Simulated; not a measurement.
# ZnCd2Se3: what a guessed cell relaxes into, part 2 of 3

The task: take a trial cell of ZnCd2Se3 to zero force and stress.

DFT PBE, scalar-relativistic, plane waves, PAW. The steps go on from the part before.

### Step 3. Coarse relaxation

Contents of input.yaml:

```yaml
crystal:
  lattice:
    - [4.11138845, 0.0, 0.0]
    - [-2.05569422, 3.56056684, 0.0]
    - [0.0, 0.0, 10.07080383]
  atoms:
    - { symbol: Zn, position: [0.33333333, 0.66666667, 0.66666667] }
    - { symbol: Cd, position: [0.0, 0.0, 0.0] }
    - { symbol: Cd, position: [0.66666667, 0.33333333, 0.33333333] }
    - { symbol: Se, position: [0.33333333, 0.66666667, 0.91666667] }
    - { symbol: Se, position: [0.66666667, 0.33333333, 0.58333333] }
    - { symbol: Se, position: [0.0, 0.0, 0.25] }
basis:
  ecutwfc: 420
kpoints:
  mp_grid: { grid: [6, 6, 2] }
hamiltonian:
  xc: pbe
scf:
  occupations: { method: gaussian, width: 0.1 }
  lower_state_search: "off"
output:
  forces: true
  stress: true
  eigenvalues: true
relax:
  adjacent_minimum: "off"
  f_tol: 0.04
  max_steps: 70
  cell: { stress_tol: 0.4 }
```

Command:

```bash
dft run input.yaml --threads 1 --pin off --max-ram 2560MiB --backend cpu --events-out ev --progress --plain --runs-dir out
```

Output:

```text
Warning: RAYON_NUM_THREADS=1 ignored (pool sized by the plan → 1); use --threads N
Engine: dft, x86_64-unknown-linux-gnu
Pseudopotentials: kind: paw
Pseudopotential: Zn, paw, valence charge 12, recommended cutoff 420 eV (normal), Zn.paw
Pseudopotential: Cd, paw, valence charge 20, recommended cutoff 420 eV (normal), Cd.paw
Pseudopotential: Se, paw, valence charge 16, recommended cutoff 420 eV (normal), Se.paw
Functional definition: PBE
  parameter kappa = 0.804
  parameter beta = 0.06672455060314922
  exchange = pbe_x(kappa = kappa, mu = beta*pi^2/3)
  correlation = pbe_c(beta = beta)
Crystal: 6 atoms, lattice volume = 147.425 Å³
Basis set: ecut = 420 eV, 2853 PW (Γ), exchange–correlation on 60×60×144 points (8 copies of the dense FFT grid, shifted against one another)
Bands: 60, of which v1, the nominal top of the filled ones, is band 50 counted from 1 (49 counted from 0)
Symmetry: 6 space group operations
Space group: P3m1 (ITA 156), of the structure as read, at distance tolerance 5.3e-5 Å
k-points: 14 of 72 (time reversal used)
Non-local potential: Zn, projectors of the file, l = 0: 2, l = 1: 2, l = 2: 3, l = 3: 1
Non-local potential: Cd, projectors of the file, l = 0: 3, l = 1: 2, l = 2: 2, l = 3: 1
Non-local potential: Se, projectors of the file, l = 0: 2, l = 1: 2, l = 2: 3, l = 3: 1
PAW form: soft (Blöchl's): semilocal exchange-correlation on the pseudo side does not see the compensation charge
PAW one-centre angular grid: Zn, 590 points (default); XC on 64 Gauss nodes
PAW one-centre angular grid: Cd, 590 points (default); XC on 64 Gauss nodes
PAW one-centre angular grid: Se, 590 points (default); XC on 64 Gauss nodes
Initial density: superposition of atomic densities (neutral atoms: chi_scale 0, normalization atom), corrected by the library's trained network
Initial wavefunctions: pseudopotential atomic-orbital guess
Functional: x = pbe(κ = 0.804, μ = 0.2195149727645171), c = pbe(β = 0.06672455060314922)
SCF iter   1: F=—  HF=-36238.392216 eV  |F-HF|=—  |Δ(HF+E_count)|=         —  Δρ=7.40e-4  dr2=1.95e-3  ethr=1.77e-3  ⟨swp⟩=6.4  Hψ=2962  notcnv=0  defer=3
preconditioner: auto → Resta (q_TF=auto, 2.557 Å⁻¹)  ε∞=4.6  [insulator: Δε(μ)=0.845 eV  Ē_g=11.881 eV  σ=0.100 eV  W_gap=1.00  n_scr=38 (ndim 8)  ℏωp=22.5 eV  f_vac=0.157  D(μ)=0.00/eV (n_scr^D=0)  ε∞_Penn≈4.6]
SCF iter   2: F=—  HF=-36238.394106 eV  |F-HF|=—  |Δ(HF+E_count)|=   1.89e-3  Δρ=4.52e-4  dr2=6.00e-4  ethr=1.95e-6  ⟨swp⟩=2.1  Hψ=1411  notcnv=0  defer=3
SCF iter   3: F=—  HF=-36238.394096 eV  |F-HF|=—  |Δ(HF+E_count)|=   9.16e-6  Δρ=2.82e-4  dr2=1.03e-4  ethr=6.00e-7  ⟨swp⟩=2.0  Hψ=1149  notcnv=0  defer=3
SCF iter   4: F=—  HF=-36238.394082 eV  |F-HF|=—  |Δ(HF+E_count)|=   1.45e-5  Δρ=1.21e-4  dr2=2.27e-5  ethr=1.03e-7  ⟨swp⟩=2.1  Hψ=1250  notcnv=0  defer=3
SCF iter   5: F=—  HF=-36238.394056 eV  |F-HF|=—  |Δ(HF+E_count)|=   2.55e-5  Δρ=6.40e-5  dr2=7.81e-6  ethr=2.27e-8  ⟨swp⟩=2.0  Hψ=955  notcnv=0  defer=3
SCF iter   6: F=—  HF=-36238.394063 eV  |F-HF|=—  |Δ(HF+E_count)|=   6.90e-6  Δρ=2.43e-5  dr2=1.21e-6  ethr=7.81e-9  ⟨swp⟩=2.0  Hψ=1292  notcnv=0  defer=3
SCF iter   7: F=-36238.394065 eV  HF=-36238.394065 eV  |F-HF|=1.33e-7  |Δ(HF+E_count)|=   1.13e-6  Δρ=8.06e-6  dr2=9.69e-8  ethr=1.00e-10  ⟨swp⟩=7.3  Hψ=4346  notcnv=0
SCF 1 converged in 7 iterations: F = -36238.394065 eV  dr2 = 9.69e-8
relax step   1: F+E_penalty+E_count = -36238.39406466 eV  Δ(F+E_penalty+E_count) = +0.000e0 eV  max|allowed force component| = 1.308e0 eV/Å  Δτ_max = 0.0000 Å  P = +8.137 GPa  Ω = 147.425 Å³  (7 SCF iters, dr2 threshold 1.00e-7 eV, accepted)
Crystal: 6 atoms, lattice volume = 166.630 Å³
Basis set: ecut = 420 eV, 3245 PW (Γ), exchange–correlation on 60×60×144 points (8 copies of the dense FFT grid, shifted against one another)
Initial density: handed on by an earlier stage of this run
Initial wavefunctions: those handed on with the density
iter 1 solved again at ethr=3.80e-4 eV; its pass at ethr=3.10e-3 eV (dr2=3.80e-1 eV) is discarded
SCF iter   1: F=—  HF=-36239.076982 eV  |F-HF|=—  |Δ(HF+E_count)|=         —  Δρ=1.44e-2  dr2=3.79e-1  ethr=3.80e-4  ⟨swp⟩=1.3  Hψ=4647  notcnv=0
preconditioner: auto → Resta (q_TF=auto, 2.506 Å⁻¹)  ε∞=4.5  [insulator: Δε(μ)=0.538 eV  Ē_g=11.276 eV  σ=0.100 eV  W_gap=1.00  n_scr=50 (ndim 8)  ℏωp=21.1 eV  f_vac=0.201  D(μ)=0.00/eV (n_scr^D=0)  ε∞_Penn≈4.5]
SCF iter   2: F=—  HF=-36238.976643 eV  |F-HF|=—  |Δ(HF+E_count)|=   1.00e-1  Δρ=6.62e-3  dr2=5.87e-2  ethr=3.79e-4  ⟨swp⟩=3.8  Hψ=1500  notcnv=0
SCF iter   3: F=—  HF=-36238.966668 eV  |F-HF|=—  |Δ(HF+E_count)|=   9.98e-3  Δρ=2.16e-3  dr2=6.42e-3  ethr=5.87e-5  ⟨swp⟩=2.0  Hψ=1610  notcnv=0  defer=61
SCF iter   4: F=—  HF=-36238.966216 eV  |F-HF|=—  |Δ(HF+E_count)|=   4.52e-4  Δρ=1.15e-3  dr2=2.10e-3  ethr=6.42e-6  ⟨swp⟩=3.0  Hψ=1470  notcnv=0  defer=61
SCF iter   5: F=—  HF=-36238.966773 eV  |F-HF|=—  |Δ(HF+E_count)|=   5.57e-4  Δρ=5.03e-4  dr2=5.60e-4  ethr=2.10e-6  ⟨swp⟩=2.0  Hψ=1198  notcnv=0  defer=63
SCF iter   6: F=—  HF=-36238.967077 eV  |F-HF|=—  |Δ(HF+E_count)|=   3.04e-4  Δρ=1.67e-4  dr2=7.48e-5  ethr=5.60e-7  ⟨swp⟩=2.0  Hψ=1321  notcnv=0  defer=63
SCF iter   7: F=—  HF=-36238.967140 eV  |F-HF|=—  |Δ(HF+E_count)|=   6.30e-5  Δρ=5.93e-5  dr2=8.76e-6  ethr=7.48e-8  ⟨swp⟩=2.0  Hψ=1295  notcnv=0  defer=63
SCF iter   8: F=—  HF=-36238.967158 eV  |F-HF|=—  |Δ(HF+E_count)|=   1.86e-5  Δρ=2.25e-5  dr2=8.37e-7  ethr=8.76e-9  ⟨swp⟩=2.0  Hψ=1373  notcnv=0  defer=63
SCF iter   9: F=-36238.967159 eV  HF=-36238.967159 eV  |F-HF|=1.19e-7  |Δ(HF+E_count)|=   9.95e-7  Δρ=7.02e-6  dr2=8.29e-8  ethr=6.00e-10  ⟨swp⟩=10.7  Hψ=4196  notcnv=0
SCF 2 converged in 9 iterations: F = -36238.967159 eV  dr2 = 8.29e-8
relax step   2: F+E_penalty+E_count = -36238.96715928 eV  Δ(F+E_penalty+E_count) = -5.731e-1 eV  max|allowed force component| = 3.557e-1 eV/Å  Δτ_max = 0.1972 Å  P = -0.314 GPa  Ω = 166.630 Å³  energy of the carried Pulay correction = -4.781e-3 eV  (9 SCF iters, dr2 threshold 6.00e-7 eV, accepted)
Crystal: 6 atoms, lattice volume = 166.347 Å³
iter 1 solved again at ethr=2.39e-5 eV; its pass at ethr=3.10e-3 eV (dr2=2.39e-2 eV) is discarded
SCF iter   1: F=—  HF=-36238.992405 eV  |F-HF|=—  |Δ(HF+E_count)|=         —  Δρ=3.62e-3  dr2=2.42e-2  ethr=2.39e-5  ⟨swp⟩=2.8  Hψ=3669  notcnv=0
preconditioner: auto → Resta (q_TF=auto, 2.506 Å⁻¹)  ε∞=4.5  [insulator: Δε(μ)=0.543 eV  Ē_g=11.332 eV  σ=0.100 eV  W_gap=1.00  n_scr=50 (ndim 8)  ℏωp=21.2 eV  f_vac=0.190  D(μ)=0.00/eV (n_scr^D=0)  ε∞_Penn≈4.5]
SCF iter   2: F=—  HF=-36238.985830 eV  |F-HF|=—  |Δ(HF+E_count)|=   6.58e-3  Δρ=1.64e-3  dr2=3.47e-3  ethr=2.39e-5  ⟨swp⟩=2.3  Hψ=1121  notcnv=0
SCF iter   3: F=—  HF=-36238.985210 eV  |F-HF|=—  |Δ(HF+E_count)|=   6.20e-4  Δρ=5.02e-4  dr2=3.20e-4  ethr=3.47e-6  ⟨swp⟩=2.0  Hψ=1431  notcnv=0
SCF iter   4: F=—  HF=-36238.985141 eV  |F-HF|=—  |Δ(HF+E_count)|=   6.82e-5  Δρ=2.56e-4  dr2=1.07e-4  ethr=3.20e-7  ⟨swp⟩=2.9  Hψ=1252  notcnv=0
SCF iter   5: F=—  HF=-36238.985143 eV  |F-HF|=—  |Δ(HF+E_count)|=   1.82e-6  Δρ=1.09e-4  dr2=2.41e-5  ethr=1.07e-7  ⟨swp⟩=2.1  Hψ=1249  notcnv=0
SCF iter   6: F=—  HF=-36238.985146 eV  |F-HF|=—  |Δ(HF+E_count)|=   3.07e-6  Δρ=3.81e-5  dr2=3.36e-6  ethr=2.41e-8  ⟨swp⟩=2.0  Hψ=1403  notcnv=0
SCF iter   7: F=-36238.985147 eV  HF=-36238.985147 eV  |F-HF|=2.63e-7  |Δ(HF+E_count)|=   4.66e-7  Δρ=1.21e-5  dr2=4.74e-7  ethr=6.00e-10  ⟨swp⟩=7.7  Hψ=4395  notcnv=0
SCF 3 converged in 7 iterations: F = -36238.985147 eV  dr2 = 4.74e-7
relax step   3: F+E_penalty+E_count = -36238.98514712 eV  Δ(F+E_penalty+E_count) = -1.799e-2 eV  max|allowed force component| = 5.184e-2 eV/Å  Δτ_max = 0.0517 Å  P = -0.157 GPa  Ω = 166.347 Å³  energy of the carried Pulay correction = -4.715e-3 eV  (7 SCF iters, dr2 threshold 6.00e-7 eV, accepted)
Crystal: 6 atoms, lattice volume = 165.918 Å³
iter 1 solved again at ethr=3.40e-7 eV; its pass at ethr=3.10e-3 eV (dr2=3.40e-4 eV) is discarded
SCF iter   1: F=—  HF=-36238.986217 eV  |F-HF|=—  |Δ(HF+E_count)|=         —  Δρ=5.29e-4  dr2=3.21e-4  ethr=3.40e-7  ⟨swp⟩=3.0  Hψ=4213  notcnv=0
preconditioner: auto → Resta (q_TF=auto, 2.508 Å⁻¹)  ε∞=4.5  [insulator: Δε(μ)=0.548 eV  Ē_g=11.340 eV  σ=0.100 eV  W_gap=1.00  n_scr=50 (ndim 8)  ℏωp=21.2 eV  f_vac=0.189  D(μ)=0.00/eV (n_scr^D=0)  ε∞_Penn≈4.5]
SCF iter   2: F=—  HF=-36238.986128 eV  |F-HF|=—  |Δ(HF+E_count)|=   8.97e-5  Δρ=2.47e-4  dr2=6.38e-5  ethr=3.21e-7  ⟨swp⟩=2.0  Hψ=1153  notcnv=0
SCF iter   3: F=—  HF=-36238.986058 eV  |F-HF|=—  |Δ(HF+E_count)|=   6.96e-5  Δρ=4.48e-5  dr2=3.91e-6  ethr=6.38e-8  ⟨swp⟩=2.0  Hψ=1428  notcnv=0
SCF iter   4: F=—  HF=-36238.986060 eV  |F-HF|=—  |Δ(HF+E_count)|=   1.54e-6  Δρ=3.40e-5  dr2=1.53e-6  ethr=3.91e-9  ⟨swp⟩=2.0  Hψ=1468  notcnv=0
SCF iter   5: F=—  HF=-36238.986059 eV  |F-HF|=—  |Δ(HF+E_count)|=   2.95e-7  Δρ=1.38e-5  dr2=2.64e-7  ethr=1.53e-9  ⟨swp⟩=3.0  Hψ=1468  notcnv=0
SCF iter   6: F=-36238.986060 eV  HF=-36238.986059 eV  |F-HF|=5.64e-8  |Δ(HF+E_count)|=   9.05e-9  Δρ=4.46e-6  dr2=3.95e-8  ethr=1.68e-10  ⟨swp⟩=6.6  Hψ=3476  notcnv=0
SCF 4 converged in 6 iterations: F = -36238.986060 eV  dr2 = 3.95e-8
relax step   4: F+E_penalty+E_count = -36238.98605951 eV  Δ(F+E_penalty+E_count) = -9.124e-4 eV  max|allowed force component| = 2.280e-2 eV/Å  Δτ_max = 0.0069 Å  P = -0.038 GPa  Ω = 165.918 Å³  energy of the carried Pulay correction = -4.614e-3 eV  (6 SCF iters, dr2 threshold 1.68e-7 eV, accepted)
Initial wavefunctions: pseudopotential atomic-orbital guess (no wavefunctions were taken with the density)
iter 1 solved again at ethr=2.51e-7 eV; its pass at ethr=3.10e-3 eV (dr2=2.51e-4 eV) is discarded
SCF iter   1: F=—  HF=-36238.945322 eV  |F-HF|=—  |Δ(HF+E_count)|=         —  Δρ=1.02e-3  dr2=7.74e-5  ethr=2.51e-7  ⟨swp⟩=3.0  Hψ=4976  notcnv=0
preconditioner: auto → Resta (q_TF=auto, 2.508 Å⁻¹)  ε∞=4.5  [insulator: Δε(μ)=0.555 eV  Ē_g=11.346 eV  σ=0.100 eV  W_gap=1.00  n_scr=50 (ndim 8)  ℏωp=21.2 eV  f_vac=0.189  D(μ)=0.00/eV (n_scr^D=0)  ε∞_Penn≈4.5]
SCF iter   2: F=—  HF=-36238.977978 eV  |F-HF|=—  |Δ(HF+E_count)|=   3.27e-2  Δρ=5.19e-4  dr2=1.94e-5  ethr=7.74e-8  ⟨swp⟩=2.0  Hψ=1219  notcnv=0
SCF iter   3: F=—  HF=-36238.989140 eV  |F-HF|=—  |Δ(HF+E_count)|=   1.12e-2  Δρ=1.44e-4  dr2=2.18e-6  ethr=1.94e-8  ⟨swp⟩=2.0  Hψ=1219  notcnv=0
SCF iter   4: F=—  HF=-36238.989976 eV  |F-HF|=—  |Δ(HF+E_count)|=   8.36e-4  Δρ=4.35e-5  dr2=9.71e-7  ethr=2.18e-9  ⟨swp⟩=2.0  Hψ=1217  notcnv=0
SCF iter   5: F=—  HF=-36238.990021 eV  |F-HF|=—  |Δ(HF+E_count)|=   4.44e-5  Δρ=1.64e-5  dr2=2.69e-7  ethr=9.71e-10  ⟨swp⟩=2.1  Hψ=1047  notcnv=0
SCF iter   6: F=—  HF=-36238.990028 eV  |F-HF|=—  |Δ(HF+E_count)|=   7.57e-6  Δρ=5.60e-6  dr2=7.27e-8  ethr=2.69e-10  ⟨swp⟩=2.0  Hψ=1076  notcnv=0
SCF iter   7: F=—  HF=-36238.990029 eV  |F-HF|=—  |Δ(HF+E_count)|=   6.72e-7  Δρ=1.46e-6  dr2=6.52e-9  ethr=7.27e-11  ⟨swp⟩=2.0  Hψ=1219  notcnv=0
SCF iter   8: F=-36238.990029 eV  HF=-36238.990029 eV  |F-HF|=6.48e-10  |Δ(HF+E_count)|=   1.60e-8  Δρ=5.21e-7  dr2=3.62e-10  ethr=3.84e-12  ⟨swp⟩=4.1  Hψ=2643  notcnv=0
SCF 5 converged in 8 iterations: F = -36238.990029 eV  dr2 = 3.62e-10
relax step   5: F+E_penalty+E_count = -36238.99002885 eV  Δ(F+E_penalty+E_count) = -3.969e-3 eV  max|allowed force component| = 2.361e-2 eV/Å  Δτ_max = 0.0000 Å  P = -0.051 GPa  Ω = 165.918 Å³  stress off target by 1.08e-1 GPa  SCF on the basis re-selected at this cell (its energy is not comparable with the rows above)  (8 SCF iters)
basis re-selected at this cell: Δ(F+E_penalty+E_count) = -3.969e-3 eV, ΔP = -0.013 GPa vs the last step (what re-selecting the basis moved, of the pressure what is left beyond the Pulay correction that the steps carried, after the strain that the cell walked since its last selection, with what the two solves' SCF thresholds leave and, on support functions, any second-order correction that the steps lacked; it is no measure of the basis error at this ecutwfc). This SCF's stress stands 1.08e-1 GPa from its target on what of the cell is left free (relax.cell.stress_tol is 4.00e-1 GPa) and its largest allowed force component is 2.36e-2 eV/Å (relax.f_tol is 4.00e-2 eV/Å): within both
SCF converged after 8 iterations
Free energy (F): -36238.990029 eV
Harris-Foulkes:  -36238.990029 eV  (|F-HF|=6.48e-10)
Internal energy: -36238.990028 eV  (E = F + TS)
E sigma→0 (E₀):  -36238.990028 eV
Entropy (-TS):   -0.000001 eV (-0.000 meV/atom)
Fermi energy:    6.939177 eV
--- Per-component energies (eV) ---
  E_band       = -2216.835155
  E_kinetic    = 1494.638753
  E_local      = -17530.844481  (includes V_loc(G=0)·N_el)
  E_nonlocal   = -1105.026998
  E_hartree    = 8267.727153
  E_xc         = -801.766774
  E_vxc        = -787.687109  (∫ρ·V_xc dr)
  E_paw        = -15730.213088  (= ΣΔE_a)
  E_vpaw       = -823.368841  (= ΣTr[D̂ρ^β])
  E_aug_tail   = -0.002152  (compensation charges beyond the density's cutoff)
  E_ewald      = -10833.502441
  E_smearing   = -0.000001  (= −TS)
  E_closure    = 0.000000  (closes the sum)
  Σ components = -36238.990029   (vs F -36238.990029, Δ=0.00e0)
--- Forces (eV/Å), atoms counted from 1 ---
  atom   1  Zn    -0.00000000     0.00000000     0.01621845
  atom   2  Cd    -0.00000000     0.00000000     0.01586222
  atom   3  Cd    -0.00000000     0.00000000     0.01646840
  atom   4  Se     0.00000000    -0.00000000    -0.02360668
  atom   5  Se     0.00000000    -0.00000000    -0.00853557
  atom   6  Se     0.00000000    -0.00000000    -0.01640551
  max |Σ_I F_I| component: 1.30e-6 eV/Å
--- Stress (GPa, compression-positive) ---
       -0.021974       0.000000       0.000000
        0.000000      -0.021974      -0.000000
        0.000000      -0.000000      -0.108375
  P = ⅓ Tr σ = -0.0508 GPa (-0.508 kbar)
--- Band table (eV; the first three rows and the last of 14) ---
  k-point 0: bands = ["-94.9417", "-94.9191", "-56.0112", "-56.0112", "-56.0096", "-55.9898", "-55.9898", "-55.9842", "-40.1546", "-40.1546", "-40.1417", "-40.1417", "-40.1402", "-39.9647", "-39.9593", "-39.9593", "-39.9497", "-39.9497", "-39.9385", "-39.9329", "-39.9329", "-39.9205", "-39.9205", "-5.9366", "-5.5804", "-5.5275", "-1.1676", "-1.1676", "-1.1196", "-1.1196", "-1.0945", "-0.8695", "-0.8560", "-0.8560", "-0.8392", "-0.8392", "0.3276", "0.3276", "0.4133", "0.5440", "0.5440", "2.9931", "3.1414", "5.8434", "5.8434", "6.2068", "6.2068", "6.5391", "6.6594", "6.6594", "7.2070", "8.7786", "9.3203", "12.3841", "12.3841", "12.3928", "12.7939", "13.0217", "13.0217", "13.3827"]
  k-point 1: bands = ["-94.9417", "-94.9191", "-56.0112", "-56.0112", "-56.0096", "-55.9898", "-55.9898", "-55.9842", "-40.1546", "-40.1546", "-40.1417", "-40.1417", "-40.1402", "-39.9647", "-39.9593", "-39.9593", "-39.9497", "-39.9497", "-39.9386", "-39.9329", "-39.9329", "-39.9205", "-39.9205", "-5.8969", "-5.7028", "-5.4449", "-1.1671", "-1.1671", "-1.1314", "-1.1201", "-1.1201", "-0.8558", "-0.8558", "-0.8397", "-0.8397", "-0.8129", "0.3278", "0.3278", "0.4623", "0.5440", "0.5440", "2.2190", "4.7600", "4.9469", "5.7934", "5.7934", "6.3776", "6.3776", "6.5315", "6.5315", "8.2731", "8.6950", "9.1252", "11.9498", "12.4886", "12.4886", "12.5804", "13.0970", "13.0970", "13.2135"]
  k-point 2: bands = ["-94.9417", "-94.9191", "-56.0112", "-56.0112", "-56.0096", "-55.9899", "-55.9898", "-55.9842", "-40.1546", "-40.1546", "-40.1417", "-40.1417", "-40.1402", "-39.9647", "-39.9593", "-39.9593", "-39.9497", "-39.9497", "-39.9385", "-39.9329", "-39.9329", "-39.9205", "-39.9204", "-5.8391", "-5.5225", "-5.4754", "-1.1381", "-1.1169", "-1.1009", "-1.0846", "-1.0412", "-0.9015", "-0.8556", "-0.8528", "-0.8339", "-0.7799", "0.3405", "0.3528", "0.4393", "0.5393", "0.5446", "2.9891", "3.1826", "4.8444", "5.1963", "5.4594", "5.5097", "6.0633", "6.3855", "6.3961", "8.5344", "9.6999", "10.1968", "11.7767", "12.0771", "12.6568", "12.8099", "12.8510", "13.0065", "13.4394"]
  k-point 13: bands = ["-94.9417", "-94.9191", "-56.0114", "-56.0113", "-56.0096", "-55.9900", "-55.9900", "-55.9842", "-40.1546", "-40.1546", "-40.1418", "-40.1418", "-40.1401", "-39.9647", "-39.9593", "-39.9593", "-39.9497", "-39.9496", "-39.9385", "-39.9329", "-39.9329", "-39.9204", "-39.9204", "-5.4007", "-5.3411", "-5.3392", "-1.0622", "-1.0536", "-1.0263", "-0.8965", "-0.8963", "-0.8692", "-0.8612", "-0.8448", "-0.5959", "-0.4345", "0.4194", "0.4835", "0.5022", "0.5366", "0.6903", "2.3039", "2.7271", "2.7922", "4.1553", "4.4242", "4.4550", "5.0609", "5.0836", "5.1312", "10.8473", "10.9077", "11.1164", "11.7173", "11.9191", "12.2251", "12.8781", "13.2592", "13.5291", "15.0261"]
--- Relaxed structure (4 steps of the walk, 4 accepted, 1 SCFs on fresh bases) ---
  F+E_penalty+E_count = -36238.99002885 eV   max|allowed force component| = 2.361e-2 eV/Å   (the final SCF, on the basis selected at the relaxed cell)
  cell:  # Å, volume = 165.9176 Å³
    - [4.267719763787154, -2.9965171654852345e-9, 2.3982348841782738e-33]
    - [-2.1338598792985173, 3.6959537331708576, 1.855041159775558e-34]
    - [5.874451750404301e-33, 3.9163011669362006e-33, 10.518895368186278]
  atoms:
    - { symbol: Zn, position: [0.33333333333333337, 0.6666666666666667, 0.6659114699911711] }
    - { symbol: Cd, position: [4.269455257034096e-34, 1.4784748464066682e-33, -0.0055034678836064395] }
    - { symbol: Cd, position: [0.6666666666666666, 0.3333333333333333, 0.3423163014820599] }
    - { symbol: Se, position: [0.33333333333333337, 0.6666666666666667, 0.9017883362995851] }
    - { symbol: Se, position: [0.6666666666666666, 0.3333333333333333, 0.5970980430309051] }
    - { symbol: Se, position: [3.199660093360131e-34, -1.983319915187624e-33, 0.24838931707988526] }
```

Wall time 50 s (1 thread of Intel Xeon Platinum 8488C (Sapphire Rapids), shared host); peak memory 0.52 GiB.

Step by step:

| step | energy from step 1 (eV/cell) | largest force component (eV/Å) | pressure (GPa) | volume (Å³) |
| --- | --- | --- | --- | --- |
| 1 | 0.0000 | 1.3077 | 8.14 | 147.43 |
| 2 | -0.5731 | 0.3557 | -0.31 | 166.63 |
| 3 | -0.5911 | 0.0518 | -0.16 | 166.35 |
| 4 | -0.5920 | 0.0228 | -0.04 | 165.92 |
| 5 | -0.5960 | 0.0236 | -0.05 | 165.92 |

Step 1 is the start. Step 5 repeats the geometry before it on a plane-wave basis chosen anew for that cell, so its energy need not be comparable with the rows above.

|  | before | after | change |
| --- | --- | --- | --- |
| a (Å) | 4.111 | 4.268 | +3.8 % |
| b (Å) | 4.111 | 4.268 | +3.8 % |
| c (Å) | 10.071 | 10.519 | +4.4 % |
| volume (Å³/atom) | 24.57 | 27.65 | +12.5 % |
| shortest distance (Å) | 2.518 | 2.481 | -1.5 % |
| space group (0.01 Å) | P3m1 | P3m1 | same |

Forces and stress were held to the start's 6 operations: a distortion of lower symmetry was not tested.

[end of part 2 of 3]
